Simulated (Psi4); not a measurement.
# GaH2O2 (SMILES [OH][Ga][OH]): UHSE06/def2-SVPD

What is the vertical electron affinity of GaH2O2 at UHSE06/def2-SVPD? 

The results are computed with Psi4 1.11.

## (1) The structure to begin with

The species is GaH2O2 (5 atoms), meant as a doublet with charge 0. As SMILES, `[OH][Ga][OH]`. Geometry: relaxed at PBE0-D4/def2-TZVP. This is one conformer, not always the lowest.

Bond lengths: O1–Ga2 1.804 Å, Ga2–O3 1.795 Å, O1–H4 0.960 Å, O3–H5 0.963 Å. Angles: O1–Ga2–O3 114.9°, Ga2–O1–H4 114.9°, Ga2–O3–H5 111.1°.

## (2) The energy at UHSE06/def2-SVPD

Contents of gah2o2.xyz:

```xyz
5
GaH2O2
O     -0.370600     0.021600    -1.274400
Ga    -0.311700    -0.753800     0.353600
O      0.618200     0.154900     1.591100
H     -0.867400    -0.464600    -1.936500
H      0.981500     0.968200     1.224700
```

Contents of calc.py:

```python
import psi4

psi4.set_memory(1600000000)
psi4.set_num_threads(1)
psi4.core.set_output_file('psi4.out', False)

with open('gah2o2.xyz') as f:
    atoms = ''.join(f.readlines()[2:])
molecule = psi4.geometry('0 2\n' + atoms + 'symmetry c1\nno_reorient\nno_com')

psi4.set_options({
    'basis': 'def2-SVPD',
    'reference': 'uks',
    'puream': True,
    'e_convergence': 1e-09,
    'd_convergence': 1e-08,
    'scf_type': 'pk',
    'dft_radial_points': 99,
    'dft_spherical_points': 590,
    'maxiter': 100,
})

e, wfn = psi4.energy("HSE06", molecule=molecule, return_wfn=True)
print('E =', round(e, 9))
```

On the command line:

```sh
$ python calc.py
```

psi4.out (excerpt; [...] marks lines left out):

```text
[...]
  Running in c1 symmetry.
[...]
  Nuclear repulsion =  182.431292115847441
[...]
  Multiplicity = 2
[...]
  Nalpha       = 25
  Nbeta        = 24
[...]
    Number of basis functions: 100
[...]
   @UKS iter   1: -2074.10973245939249   -2.07460e+00   2.54108e-02 DIIS/ADIIS
[...]
   @UKS iter  15: -2075.77827127815590    0.00000e+00   2.65925e-09 DIIS
[...]
   @S^2 Observed:                7.528358512E-01
[...]
    Orbital Energies [Eh]
    ---------------------
    Alpha Occupied:
       1A   -372.880947     2A    -46.036751     3A    -40.756899
       4A    -40.755054     5A    -40.753513     6A    -19.209944
       7A    -19.199466     8A     -5.567657     9A     -3.837688
      10A     -3.833066    11A     -3.828986    12A     -0.994119
      13A     -0.984484    14A     -0.860489    15A     -0.859726
      16A     -0.858286    17A     -0.852022    18A     -0.846281
      19A     -0.512778    20A     -0.478915    21A     -0.387625
      22A     -0.347472    23A     -0.336550    24A     -0.312351
      25A     -0.233280
    Alpha Virtual:
[...]
  @UKS Final Energy: -2075.77827127815590
   => Energetics <=
    Nuclear Repulsion Energy =            182.4312921158474410
    One-Electron Energy =               -3255.7228250051648502
    Two-Electron Energy =                1068.2119305205926594
    DFT Exchange-Correlation Energy =     -70.6986689094310776
    Empirical Dispersion Energy =           0.0000000000000000
    VV10 Nonlocal Energy =                  0.0000000000000000
    Total Energy =                      -2075.7782712781558985
[...]
 Multipole Moments:
 ------------------------------------------------------------------------------------
     Multipole            Electronic (a.u.)      Nuclear  (a.u.)        Total (a.u.)
 ------------------------------------------------------------------------------------
 L = 1.  Multiply by 2.5417464519 to convert [e a0] to [Debye]
 Dipole X            :         13.9042628          -14.3010694           -0.3968065
 Dipole Y            :         40.1229807          -40.5387828           -0.4158021
 Dipole Z            :        -24.6326864           24.1571250           -0.4755615
 Magnitude           :                                                    0.7459930
[...]
```

The script printed:

```text
E = -2075.778271278
```

It took 89 s on 1 thread of Intel Xeon Platinum 8175M at 2.50GHz (Skylake/Cascade Lake), shared host; peak memory 0.85 GiB.

## (3) The singlet anion

gah2o2.xyz is that of step 2.

Contents of run_ase.py:

```python
import numpy as np
from ase.calculators.psi4 import Psi4
from ase.io import read

a = read('gah2o2.xyz')
calc = Psi4(atoms=a, method='hse06', basis='def2-SVPD', memory='1600MB', num_threads=1, charge=-1, multiplicity=1, label='psi4-calc', reference='rks')
calc.psi4.set_options({'puream': True, 'e_convergence': 1e-09, 'd_convergence': 1e-08, 'scf_type': 'pk', 'dft_radial_points': 99, 'dft_spherical_points': 590})
a.calc = calc

print(f'energy: {a.get_potential_energy():.6f} eV')
```

On the command line:

```sh
$ python run_ase.py
```

psi4-calc.dat (excerpt; [...] marks lines left out):

```text
[...]
  Running in c1 symmetry.
[...]
  Nuclear repulsion =  182.431292115847441
[...]
  Multiplicity = 1
[...]
  Nalpha       = 25
  Nbeta        = 25
[...]
    Number of basis functions: 100
[...]
   @RKS iter   1: -2073.86557992631379   -1.83045e+00   2.63292e-02 ADIIS/DIIS
[...]
   @RKS iter  13: -2075.83626963510733   -1.09139e-11   4.95665e-09 DIIS
[...]
    Orbital Energies [Eh]
    ---------------------
    Doubly Occupied:
       1A   -372.622615     2A    -45.779640     3A    -40.499452
       4A    -40.497659     5A    -40.496756     6A    -18.992016
       7A    -18.989051     8A     -5.308948     9A     -3.578083
      10A     -3.573161    11A     -3.572640    12A     -0.778409
      13A     -0.771962    14A     -0.601282    15A     -0.600306
      16A     -0.600223    17A     -0.597672    18A     -0.593288
      19A     -0.297202    20A     -0.269440    21A     -0.169479
      22A     -0.139457    23A     -0.129862    24A     -0.108943
      25A      0.021179
[...]
  @RKS Final Energy: -2075.83626963510733
   => Energetics <=
    Nuclear Repulsion Energy =            182.4312921158474410
    One-Electron Energy =               -3267.3205686856290413
    Two-Electron Energy =                1079.9253665403439300
    DFT Exchange-Correlation Energy =     -70.8723596056698995
    Empirical Dispersion Energy =           0.0000000000000000
    VV10 Nonlocal Energy =                  0.0000000000000000
    Total Energy =                      -2075.8362696351073282
[...]
 Multipole Moments:
 ------------------------------------------------------------------------------------
     Multipole            Electronic (a.u.)      Nuclear  (a.u.)        Total (a.u.)
 ------------------------------------------------------------------------------------
 L = 1.  Multiply by 2.5417464519 to convert [e a0] to [Debye]
 Dipole X            :         -1.2308371            1.3598250            0.1289878
 Dipole Y            :         -2.7086303            3.2045837            0.4959534
 Dipole Z            :          1.1639164           -1.6796047           -0.5156882
 Magnitude           :                                                    0.7270089
[...]
```

The script printed:

```text
energy: -56486.382056 eV
```

Wall time 62 s (1 thread of Intel Xeon Platinum 8175M at 2.50GHz (Skylake/Cascade Lake), shared host); peak memory 0.89 GiB.

## (4) Summary of results

Level: UHSE06/def2-SVPD.

| quantity | value |
| --- | --- |
| doublet GaH2O2: total energy | -2075.77827 Eh |
| doublet GaH2O2: dipole moment | 1.90 D |
| doublet GaH2O2: HOMO energy (highest over α and β) | -6.35 eV |
| doublet GaH2O2: LUMO energy (lowest over α and β) | -3.80 eV |
| doublet GaH2O2: ⟨S²⟩ | 0.753 |
| singlet anion: total energy | -2075.83627 Eh |
| singlet anion: HOMO energy | 0.58 eV |
| singlet anion: LUMO energy | 4.02 eV |
| singlet anion: HOMO–LUMO gap (to an unbound level, set by the basis) | 3.44 eV |
| vertical electron affinity (to the singlet anion) | 1.578 eV |

In words: At fixed nuclei the extra electron is bound by 1.58 eV (152 kJ/mol). The HOMO (singlet anion) lies at positive energy, 0.58 eV; only total energies tell whether the electron is bound.
